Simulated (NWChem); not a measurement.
A series in which one site is exchanged, each optimised at PBE0/def2-SVP with NWChem, gas phase unless a solvent is named. This build's default masses of Se (78.918 u) and Br (79.917 u) are each other's, which moves their modes by up to 0.6 %. For some, no frequency run checked for a minimum. def2 effective core potentials on I; no spin-orbit coupling.

A: Cl/C=C\Br (C$_{2}$H$_{2}$BrCl; site = Cl)
B: Br/C=C\Br (C$_{2}$H$_{2}$Br$_{2}$; site = Br)
C: Br/C=C\I (C2H2BrI; site = I)
D: C(=C/Br)/F (C$_{2}$H$_{2}$BrF; site = F)

Rank them by static polarisability, PBE0/def2-SVPD (bohr³), lowest first.

D (47.8), A (60.8), B (68.1), C (81.3)
